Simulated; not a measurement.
# AsPb: one candidate structure

Where does AsPb go from the start given, caesium chloride type (Pm-3m, No. 221)?

Computed with an electronic-structure code (DFT PBE, scalar-relativistic, plane waves, PAW, unless a step's input says otherwise).

## 1. The starting structure

Symmetry: Pm-3m, No. 221, cubic system. Conventional cell: a = 3.757 Å, b = 3.757 Å, c = 3.757 Å, α = 90.00°, β = 90.00°, γ = 90.00°. As (site symmetry m-3m) is surrounded by 8 Pb at 3.25 Å. Around Pb (site symmetry m-3m) lie 8 As at 3.25 Å.

Structure file:

```xyz
2
Lattice="3.7571 0.0000 0.0000 0.0000 3.7571 0.0000 0.0000 0.0000 3.7571" Properties=species:S:1:pos:R:3 pbc="T T T"
As    0.0000    0.0000    0.0000
Pb    1.8785    1.8785    1.8785
```

## 2. A first look at the start

File input.yaml:

```yaml
crystal:
  lattice:
    - [3.7570929855, 0.0, 0.0]
    - [0.0, 3.7570929855, 0.0]
    - [0.0, 0.0, 3.7570929855]
  atoms:
    - { symbol: As, position: [0.0, 0.0, 0.0] }
    - { symbol: Pb, position: [0.5, 0.5, 0.5] }
basis:
  ecutwfc: 420
kpoints:
  mp_grid: { grid: [6, 6, 6] }
hamiltonian:
  xc: pbe
scf:
  occupations: { method: gaussian, width: 0.1 }
  lower_state_search: "off"
output:
  forces: true
  stress: true
  eigenvalues: true
```

The run is started by

```sh
$ dft run input.yaml --threads 1 --pin off --max-ram 2560MiB --backend cpu --events-out ev --progress --plain --runs-dir out
```

Standard output (excerpt; [...] marks lines left out):

```text
Warning: RAYON_NUM_THREADS=1 ignored (pool sized by the plan → 1); use --threads N
[...]
Pseudopotentials: kind: paw
Pseudopotential: As, paw, valence charge 15, recommended cutoff 420 eV (normal), As.paw
Pseudopotential: Pb, paw, valence charge 14, recommended cutoff 420 eV (normal), Pb.paw
Functional definition: PBE
[...]
Crystal: 2 atoms, lattice volume = 53.034 Å³
Basis set: ecut = 420 eV, 1021 PW (Γ), exchange–correlation on 54×54×54 points (8 copies of the dense FFT grid, shifted against one another)
Bands: 19, of which v1, the nominal top of the filled ones, is band 15 counted from 1 (14 counted from 0)
Symmetry: 48 space group operations
Space group: Pm-3m (ITA 221), of the structure as read, at distance tolerance 3.8e-5 Å
k-points: 20 of 216
[...]
SCF iter   1: F=—  HF=-16762.137286 eV  |F-HF|=—  |Δ(HF+E_count)|=         —  Δρ=6.69e-4  dr2=1.65e-4  ethr=1.77e-3  ⟨swp⟩=6.2  Hψ=1825  notcnv=0
[...]
SCF iter   6: F=-16762.136626 eV  HF=-16762.136626 eV  |F-HF|=5.16e-9  |Δ(HF+E_count)|=   3.02e-8  Δρ=4.34e-6  dr2=1.01e-8  ethr=3.45e-10  ⟨swp⟩=6.3  Hψ=1821  notcnv=0
[...]
SCF converged after 6 iterations
Free energy (F): -16762.136626 eV
[...]
E sigma→0 (E₀):  -16762.133013 eV
Entropy (-TS):   -0.007226 eV (-3.613 meV/atom)
Fermi energy:    10.160611 eV
[...]
--- Forces (eV/Å), atoms counted from 1 ---
  atom   1  As     0.00000000     0.00000000    -0.00000000
  atom   2  Pb     0.00000000    -0.00000000    -0.00000000
[...]
--- Stress (GPa, compression-positive) ---
       -1.901830       0.000000       0.000000
        0.000000      -1.901830       0.000000
        0.000000       0.000000      -1.901830
  P = ⅓ Tr σ = -1.9018 GPa (-19.018 kbar)
--- Band table (eV; the first three rows and the last of 20) ---
  k-point 0: bands = ["-25.3586", "-25.3586", "-25.3586", "-25.3584", "-25.3584", "-6.7890", "-6.7890", "-6.6382", "-6.6382", "-6.6382", "-2.3176", "4.1181", "9.0744", "9.0744", "9.0744", "14.8534", "14.8534", "16.8612", "16.8612"]
[...]
```

It took 3.6 s on 1 thread of Intel Xeon at 2.50GHz (Skylake/Cascade Lake), shared host; peak memory 0.33 GiB.

The probe gives pressure -1.9 GPa, largest force 0.00 eV/Å, gap on this mesh none (metal). By this gap the next run takes a mesh of 14×14×14.

## 3. Relaxing cell and atoms

input.yaml, as its differences from that of step 2:

```diff
@@ -11,3 +11,3 @@
 kpoints:
-  mp_grid: { grid: [6, 6, 6] }
+  mp_grid: { grid: [14, 14, 14] }
 hamiltonian:
@@ -16,3 +16,2 @@
   occupations: { method: gaussian, width: 0.1 }
-  lower_state_search: "off"
 output:
@@ -21 +20,10 @@
   eigenvalues: true
+  write_density: true
+  write_potential: true
+  elf: true
+  volumetric_format: npy
+relax:
+  adjacent_minimum: "off"
+  f_tol: 0.01
+  max_steps: 80
+  cell: { stress_tol: 0.05 }
```

The run is started by

```sh
$ dft run input.yaml --threads 1 --pin off --max-ram 2560MiB --backend cpu --events-out ev --progress --plain --runs-dir out
```

Standard output:

```text
Warning: RAYON_NUM_THREADS=1 ignored (pool sized by the plan → 1); use --threads N
Engine: dft, x86_64-unknown-linux-gnu
[... 4 set-up lines as earlier in the session ...]
  parameter kappa = 0.804
  parameter beta = 0.06672455060314922
  exchange = pbe_x(kappa = kappa, mu = beta*pi^2/3)
  correlation = pbe_c(beta = beta)
Crystal: 2 atoms, lattice volume = 53.034 Å³
Basis set: ecut = 420 eV, 1021 PW (Γ), exchange–correlation on 54×54×54 points (8 copies of the dense FFT grid, shifted against one another)
Bands: 19, of which v1, the nominal top of the filled ones, is band 15 counted from 1 (14 counted from 0)
[... 2 set-up lines as earlier in the session ...]
k-points: 120 of 2744
Non-local potential: As, projectors of the file, l = 0: 2, l = 1: 2, l = 2: 3, l = 3: 1
Non-local potential: Pb, projectors of the file, l = 0: 2, l = 1: 2, l = 2: 2, l = 3: 2
PAW form: soft (Blöchl's): semilocal exchange-correlation on the pseudo side does not see the compensation charge
PAW one-centre angular grid: As, 590 points (default); XC on 64 Gauss nodes
PAW one-centre angular grid: Pb, 590 points (default); XC on 64 Gauss nodes
Initial density: superposition of atomic densities (neutral atoms: chi_scale 0, normalization atom), corrected by the library's trained network
Initial wavefunctions: pseudopotential atomic-orbital guess
Functional: x = pbe(κ = 0.804, μ = 0.2195149727645171), c = pbe(β = 0.06672455060314922)
SCF iter   1: F=—  HF=-16762.150449 eV  |F-HF|=—  |Δ(HF+E_count)|=         —  Δρ=7.18e-4  dr2=2.16e-4  ethr=1.77e-3  ⟨swp⟩=5.9  Hψ=10857  notcnv=0
preconditioner: auto → Kerker (q_TF=auto, 2.467 Å⁻¹)  [metal: Δε(μ)=0.051 eV  Ē_g=15.419 eV  σ=0.100 eV  W_gap=0.28  n_scr=18 (ndim 8)  ℏωp=22.2 eV  f_vac=0.000  D(μ)=1.11/eV (n_scr^D=6)]
SCF iter   2: F=—  HF=-16762.149665 eV  |F-HF|=—  |Δ(HF+E_count)|=   7.84e-4  Δρ=3.86e-4  dr2=4.54e-5  ethr=7.46e-7  ⟨swp⟩=2.2  Hψ=4989  notcnv=0
SCF iter   3: F=—  HF=-16762.149697 eV  |F-HF|=—  |Δ(HF+E_count)|=   3.20e-5  Δρ=2.33e-4  dr2=1.82e-5  ethr=1.57e-7  ⟨swp⟩=2.0  Hψ=3623  notcnv=0
SCF iter   4: F=—  HF=-16762.149720 eV  |F-HF|=—  |Δ(HF+E_count)|=   2.34e-5  Δρ=7.12e-5  dr2=2.25e-6  ethr=6.28e-8  ⟨swp⟩=3.0  Hψ=4026  notcnv=0
SCF iter   5: F=—  HF=-16762.149720 eV  |F-HF|=—  |Δ(HF+E_count)|=   1.26e-7  Δρ=1.72e-5  dr2=1.96e-7  ethr=7.77e-9  ⟨swp⟩=2.0  Hψ=3999  notcnv=0
SCF iter   6: F=-16762.149720 eV  HF=-16762.149720 eV  |F-HF|=4.27e-8  |Δ(HF+E_count)|=   8.04e-8  Δρ=8.95e-6  dr2=3.57e-8  ethr=3.45e-10  ⟨swp⟩=9.5  Hψ=15691  notcnv=0
SCF 1 converged in 6 iterations: F = -16762.149720 eV  dr2 = 3.57e-8
relax step   1: F+E_penalty+E_count = -16762.14972031 eV  Δ(F+E_penalty+E_count) = +0.000e0 eV  max|allowed force component| = 6.505e-29 eV/Å  Δτ_max = 0.0000 Å  P = -1.793 GPa  Ω = 53.034 Å³  (6 SCF iters, dr2 threshold 1.00e-7 eV, accepted)
Crystal: 2 atoms, lattice volume = 50.847 Å³
Initial density: handed on by an earlier stage of this run
Initial wavefunctions: those handed on with the density
iter 1 solved again at ethr=7.47e-7 eV; its pass at ethr=3.10e-3 eV (dr2=2.17e-4 eV) is discarded
SCF iter   1: F=—  HF=-16762.161060 eV  |F-HF|=—  |Δ(HF+E_count)|=         —  Δρ=5.77e-4  dr2=2.43e-4  ethr=7.47e-7  ⟨swp⟩=2.4  Hψ=15095  notcnv=0
preconditioner: auto → Kerker (q_TF=auto, 2.485 Å⁻¹)  [metal: Δε(μ)=0.024 eV  Ē_g=15.576 eV  σ=0.100 eV  W_gap=0.13  n_scr=18 (ndim 8)  ℏωp=22.7 eV  f_vac=0.000  D(μ)=1.00/eV (n_scr^D=6)]
SCF iter   2: F=—  HF=-16762.161033 eV  |F-HF|=—  |Δ(HF+E_count)|=   2.68e-5  Δρ=3.43e-4  dr2=6.13e-5  ethr=7.47e-7  ⟨swp⟩=2.2  Hψ=4033  notcnv=0
SCF iter   3: F=—  HF=-16762.161043 eV  |F-HF|=—  |Δ(HF+E_count)|=   9.98e-6  Δρ=1.12e-4  dr2=4.80e-6  ethr=2.11e-7  ⟨swp⟩=2.9  Hψ=4062  notcnv=0
SCF iter   4: F=—  HF=-16762.161044 eV  |F-HF|=—  |Δ(HF+E_count)|=   4.17e-7  Δρ=3.92e-5  dr2=5.92e-7  ethr=1.66e-8  ⟨swp⟩=2.0  Hψ=4028  notcnv=0
SCF iter   5: F=-16762.161044 eV  HF=-16762.161044 eV  |F-HF|=6.27e-8  |Δ(HF+E_count)|=   2.44e-7  Δρ=1.47e-5  dr2=9.07e-8  ethr=6.90e-10  ⟨swp⟩=9.3  Hψ=15995  notcnv=0
SCF 2 converged in 5 iterations: F = -16762.161044 eV  dr2 = 9.07e-8
relax step   2: F+E_penalty+E_count = -16762.16104414 eV  Δ(F+E_penalty+E_count) = -1.132e-2 eV  max|allowed force component| = 6.311e-30 eV/Å  Δτ_max = 0.0000 Å  P = +0.271 GPa  Ω = 50.847 Å³  energy of the carried Pulay correction = +3.158e-4 eV  (5 SCF iters, dr2 threshold 2.00e-7 eV, accepted)
Crystal: 2 atoms, lattice volume = 51.123 Å³
iter 1 solved again at ethr=1.42e-8 eV; its pass at ethr=3.10e-3 eV (dr2=4.12e-6 eV) is discarded
SCF iter   1: F=—  HF=-16762.161220 eV  |F-HF|=—  |Δ(HF+E_count)|=         —  Δρ=7.28e-5  dr2=4.52e-6  ethr=1.42e-8  ⟨swp⟩=3.1  Hψ=14390  notcnv=0
preconditioner: auto → Kerker (q_TF=auto, 2.482 Å⁻¹)  [metal: Δε(μ)=0.022 eV  Ē_g=15.566 eV  σ=0.100 eV  W_gap=0.12  n_scr=18 (ndim 8)  ℏωp=22.6 eV  f_vac=0.000  D(μ)=1.00/eV (n_scr^D=6)]
SCF iter   2: F=—  HF=-16762.161218 eV  |F-HF|=—  |Δ(HF+E_count)|=   1.80e-6  Δρ=4.23e-5  dr2=1.08e-6  ethr=1.42e-8  ⟨swp⟩=2.1  Hψ=4009  notcnv=0
SCF iter   3: F=-16762.161218 eV  HF=-16762.161218 eV  |F-HF|=5.17e-8  |Δ(HF+E_count)|=   9.21e-8  Δρ=1.31e-5  dr2=6.42e-8  ethr=6.32e-10  ⟨swp⟩=7.5  Hψ=16135  notcnv=0
SCF 3 converged in 3 iterations: F = -16762.161218 eV  dr2 = 6.42e-8
relax step   3: F+E_penalty+E_count = -16762.16121804 eV  Δ(F+E_penalty+E_count) = -1.739e-4 eV  max|allowed force component| = 2.892e-30 eV/Å  Δτ_max = 0.0000 Å  P = -0.021 GPa  Ω = 51.123 Å³  energy of the carried Pulay correction = +2.752e-4 eV  (3 SCF iters, dr2 threshold 1.83e-7 eV, accepted)
Basis set: ecut = 420 eV, 1021 PW (Γ), exchange–correlation on 50×50×50 points (8 copies of the dense FFT grid, shifted against one another)
Initial wavefunctions: pseudopotential atomic-orbital guess (no wavefunctions were taken with the density)
iter 1 solved again at ethr=9.28e-8 eV; its pass at ethr=3.10e-3 eV (dr2=2.69e-5 eV) is discarded
SCF iter   1: F=—  HF=-16762.160937 eV  |F-HF|=—  |Δ(HF+E_count)|=         —  Δρ=4.03e-5  dr2=2.08e-7  ethr=9.28e-8  ⟨swp⟩=3.1  Hψ=16970  notcnv=0
preconditioner: auto → Kerker (q_TF=auto, 2.482 Å⁻¹)  [metal: Δε(μ)=0.022 eV  Ē_g=15.565 eV  σ=0.100 eV  W_gap=0.12  n_scr=18 (ndim 8)  ℏωp=22.6 eV  f_vac=0.000  D(μ)=1.00/eV (n_scr^D=6)]
SCF iter   2: F=—  HF=-16762.160954 eV  |F-HF|=—  |Δ(HF+E_count)|=   1.61e-5  Δρ=2.22e-5  dr2=6.86e-8  ethr=7.17e-10  ⟨swp⟩=2.0  Hψ=3938  notcnv=0
SCF iter   3: F=—  HF=-16762.160954 eV  |F-HF|=—  |Δ(HF+E_count)|=   6.92e-8  Δρ=4.47e-6  dr2=4.30e-9  ethr=2.37e-10  ⟨swp⟩=2.1  Hψ=3391  notcnv=0
SCF iter   4: F=—  HF=-16762.160954 eV  |F-HF|=—  |Δ(HF+E_count)|=   1.42e-9  Δρ=1.25e-6  dr2=6.12e-10  ethr=1.48e-11  ⟨swp⟩=2.0  Hψ=3953  notcnv=0
SCF iter   5: F=—  HF=-16762.160954 eV  |F-HF|=—  |Δ(HF+E_count)|=  9.82e-11  Δρ=3.92e-7  dr2=5.87e-11  ethr=2.11e-12  ⟨swp⟩=2.0  Hψ=4033  notcnv=0
SCF iter   6: F=-16762.160954 eV  HF=-16762.160954 eV  |F-HF|=3.64e-12  |Δ(HF+E_count)|=  4.00e-11  Δρ=9.10e-8  dr2=3.51e-12  ethr=1.00e-12  ⟨swp⟩=6.3  Hψ=10857  notcnv=0
SCF 4 converged in 6 iterations: F = -16762.160954 eV  dr2 = 3.51e-12
relax step   4: F+E_penalty+E_count = -16762.16095369 eV  Δ(F+E_penalty+E_count) = +2.643e-4 eV  max|allowed force component| = 1.515e-29 eV/Å  Δτ_max = 0.0000 Å  P = -0.023 GPa  Ω = 51.123 Å³  stress off target by 2.33e-2 GPa  SCF on the basis re-selected at this cell (its energy is not comparable with the rows above)  (6 SCF iters)
basis re-selected at this cell: Δ(F+E_penalty+E_count) = +2.643e-4 eV, ΔP = -0.002 GPa vs the last step (what re-selecting the basis moved, of the pressure what is left beyond the Pulay correction that the steps carried, after the strain that the cell walked since its last selection, with what the two solves' SCF thresholds leave and, on support functions, any second-order correction that the steps lacked; it is no measure of the basis error at this ecutwfc). The dense FFT grid was sized anew with the basis: this SCF ran on 25×25×25 points, the steps before it on 27×27×27, so part of this shift can come from that change (see relax.cell in the input reference). This SCF's stress stands 2.33e-2 GPa from its target on what of the cell is left free (relax.cell.stress_tol is 5.00e-2 GPa) and its largest allowed force component is 1.52e-29 eV/Å (relax.f_tol is 1.00e-2 eV/Å): within both
SCF converged after 6 iterations
Free energy (F): -16762.160954 eV
Harris-Foulkes:  -16762.160954 eV  (|F-HF|=3.64e-12)
Internal energy: -16762.155937 eV  (E = F + TS)
E sigma→0 (E₀):  -16762.158445 eV
Entropy (-TS):   -0.005017 eV (-2.508 meV/atom)
Fermi energy:    10.733277 eV
--- Per-component energies (eV) ---
  E_band       = -260.552127
  E_kinetic    = 389.857263
  E_local      = -2624.631916  (includes V_loc(G=0)·N_el)
  E_nonlocal   = -321.296584
  E_hartree    = 1303.474040
  E_xc         = -299.589612
  E_vxc        = -211.097756  (∫ρ·V_xc dr)
  E_paw        = -12239.352315  (= ΣΔE_a)
  E_vpaw       = -100.331295  (= ΣTr[D̂ρ^β])
  E_aug_tail   = 0.000057  (compensation charges beyond the density's cutoff)
  E_ewald      = -2970.616869
  E_smearing   = -0.005017  (= −TS)
  E_closure    = 0.000000  (closes the sum)
  Σ components = -16762.160954   (vs F -16762.160954, Δ=0.00e0)
--- Forces (eV/Å), atoms counted from 1 ---
  atom   1  As    -0.00000000    -0.00000000     0.00000000
  atom   2  Pb     0.00000000    -0.00000000     0.00000000
  max |Σ_I F_I| component: 2.86e-29 eV/Å
--- Stress (GPa, compression-positive) ---
       -0.023274      -0.000000       0.000000
       -0.000000      -0.023274       0.000000
        0.000000       0.000000      -0.023274
  P = ⅓ Tr σ = -0.0233 GPa (-0.233 kbar)
--- Band table (eV; the first three rows and the last of 120) ---
  k-point 0: bands = ["-24.8273", "-24.8273", "-24.8271", "-24.8271", "-24.8271", "-6.2493", "-6.2493", "-6.0793", "-6.0793", "-6.0793", "-2.0236", "4.8165", "9.5608", "9.5608", "9.5608", "15.3867", "15.3867", "17.7120", "17.7120"]
  k-point 1: bands = ["-24.8273", "-24.8272", "-24.8272", "-24.8271", "-24.8271", "-6.2488", "-6.2422", "-6.0821", "-6.0821", "-6.0791", "-1.9718", "4.6830", "9.5215", "9.6169", "9.6169", "15.4256", "15.6298", "17.4087", "17.5335"]
  k-point 2: bands = ["-24.8273", "-24.8273", "-24.8273", "-24.8271", "-24.8267", "-6.2476", "-6.2225", "-6.0898", "-6.0898", "-6.0784", "-1.8170", "4.2992", "9.4740", "9.7829", "9.7829", "15.5414", "15.8081", "17.0395", "17.0395"]
  k-point 119: bands = ["-24.8286", "-24.8286", "-24.8286", "-24.8227", "-24.8227", "-6.1993", "-6.1993", "-6.1993", "-6.0103", "-6.0103", "1.4286", "4.3233", "8.6195", "8.6195", "8.6195", "9.6672", "9.6672", "9.6672", "26.0875"]
--- Relaxed structure (3 steps of the walk, 3 accepted, 1 SCFs on fresh bases) ---
  F+E_penalty+E_count = -16762.16095369 eV   max|allowed force component| = 1.515e-29 eV/Å   (the final SCF, on the basis selected at the relaxed cell)
  cell:  # Å, volume = 51.1234 Å³
    - [3.711417370777846, 1.7935222607106134e-33, 1.2839532962581572e-34]
    - [1.7935222607106134e-33, 3.711417370777846, -5.135813185032629e-34]
    - [1.2839532962581572e-34, -5.135813185032629e-34, 3.711417370777846]
  atoms:
    - { symbol: As, position: [-4.00477916007137e-36, 5.3397055465934705e-37, 5.339705546632322e-37] }
    - { symbol: Pb, position: [0.5, 0.5, 0.5] }
```

Wall time 66 s (1 thread of Intel Xeon at 2.50GHz (Skylake/Cascade Lake), shared host); peak memory 0.44 GiB.

The steps of the relaxation:

| step | energy from step 1 (eV/cell) | largest force component (eV/Å) | pressure (GPa) | volume (Å³) |
| --- | --- | --- | --- | --- |
| 1 | 0.0000 | 0.0000 | -1.79 | 53.03 |
| 2 | -0.0113 | 0.0000 | 0.27 | 50.85 |
| 3 | -0.0115 | 0.0000 | -0.02 | 51.12 |
| 4 | -0.0112 | 0.0000 | -0.02 | 51.12 |

Step 1 is the start. Step 4 repeats the geometry before it on a plane-wave basis chosen anew for that cell, so its energy need not be comparable with the rows above.

|  | before | after | change |
| --- | --- | --- | --- |
| a (Å) | 3.757 | 3.711 | -1.2 % |
| b (Å) | 3.757 | 3.711 | -1.2 % |
| c (Å) | 3.757 | 3.711 | -1.2 % |
| volume (Å³/atom) | 26.52 | 25.56 | -3.6 % |
| shortest distance (Å) | 3.254 | 3.214 | -1.2 % |
| space group (0.01 Å) | Pm-3m | Pm-3m | same |

The run keeps the 48 symmetry operations of the start, so it could not have lowered the symmetry.

Density in a lattice plane of the grid's cell (edges 3.71 and 3.71 Å, at 0.000 of the third edge), which holds As.

Values in e/Å³, 12 rows by 12 columns:
```
17.45  9.23  1.88  0.50  0.22  0.11  0.08  0.11  0.22  0.50  1.88  9.23
 3.06  1.88  0.71  0.34  0.17  0.10  0.08  0.10  0.17  0.34  0.71  1.88
 0.61  0.50  0.34  0.21  0.13  0.09  0.08  0.09  0.13  0.21  0.34  0.50
 0.24  0.22  0.17  0.13  0.10  0.08  0.08  0.08  0.10  0.13  0.17  0.22
 0.11  0.11  0.10  0.09  0.08  0.08  0.08  0.08  0.08  0.09  0.10  0.11
 0.09  0.08  0.08  0.08  0.08  0.08  0.08  0.08  0.08  0.08  0.08  0.08
 0.11  0.11  0.10  0.09  0.08  0.08  0.08  0.08  0.08  0.09  0.10  0.11
 0.24  0.22  0.17  0.13  0.10  0.08  0.08  0.08  0.10  0.13  0.17  0.22
 0.61  0.50  0.34  0.21  0.13  0.09  0.08  0.09  0.13  0.21  0.34  0.50
 3.06  1.88  0.71  0.34  0.17  0.10  0.08  0.10  0.17  0.34  0.71  1.88
17.45  9.23  1.88  0.50  0.22  0.11  0.08  0.11  0.22  0.50  1.88  9.23
33.81 17.45  3.06  0.61  0.24  0.11  0.09  0.11  0.24  0.61  3.06 17.45
```
Columns run along the first of these edges and rows up along the second, over one cell in 12 and 12 even steps from the bottom left corner. Atoms in the plane (fractional): As at (1.00, 0.00).

ELF in the same plane.

Ten even steps from '0' (0.09) to '9' (0.66):
```
223589998521012589998532
335799997521012579999753
678999987421012478999987
999999975310001357999999
999999764210001246799999
999887542100000124578899
776654321000000012345667
443322110000000001122334
111111000000000000011111
000000000000000000000000
111111000000000000011111
443322110000000001122334
776654321000000012345667
999887542100000124578899
999999764210001246799999
999999975310001357999999
678999987421012478999987
335799997521012579999753
223589998521012589998532
632479998631013689997423
```
Columns run along the first of these edges and rows up along the second, over one cell in 24 and 20 even steps from the bottom left corner. Atoms in the plane (fractional): As at (1.00, 0.00).

Both are smooth fields of the valence electrons: close to the nuclei they are not physical.

Outside the cores ELF peaks at 0.67 in the shell around As, 0.9 Å from As.

## 4. Results

Formation energies count from the elements, computed with the same settings in runs not shown here.

```
                          quantity                                                                      value
                              cell  a = 3.711 Å, b = 3.711 Å, c = 3.711 Å, α = 90.00°, β = 90.00°, γ = 90.00°
                       space group                                                            Pm-3m (No. 221)
                            volume                                                              25.56 Å³/atom
                   gap on the mesh                                                               none (metal)
formation energy from the elements                                                             +0.195 eV/atom
```

In words: The space group stayed Pm-3m, and from the first guess the volume went from 26.52 to 25.56 Å³/atom. The formation energy of +0.19 eV/atom is positive, so the elements lie lower than this structure; another structure of the compound can lie lower. The runs treat Pb without spin-orbit coupling.
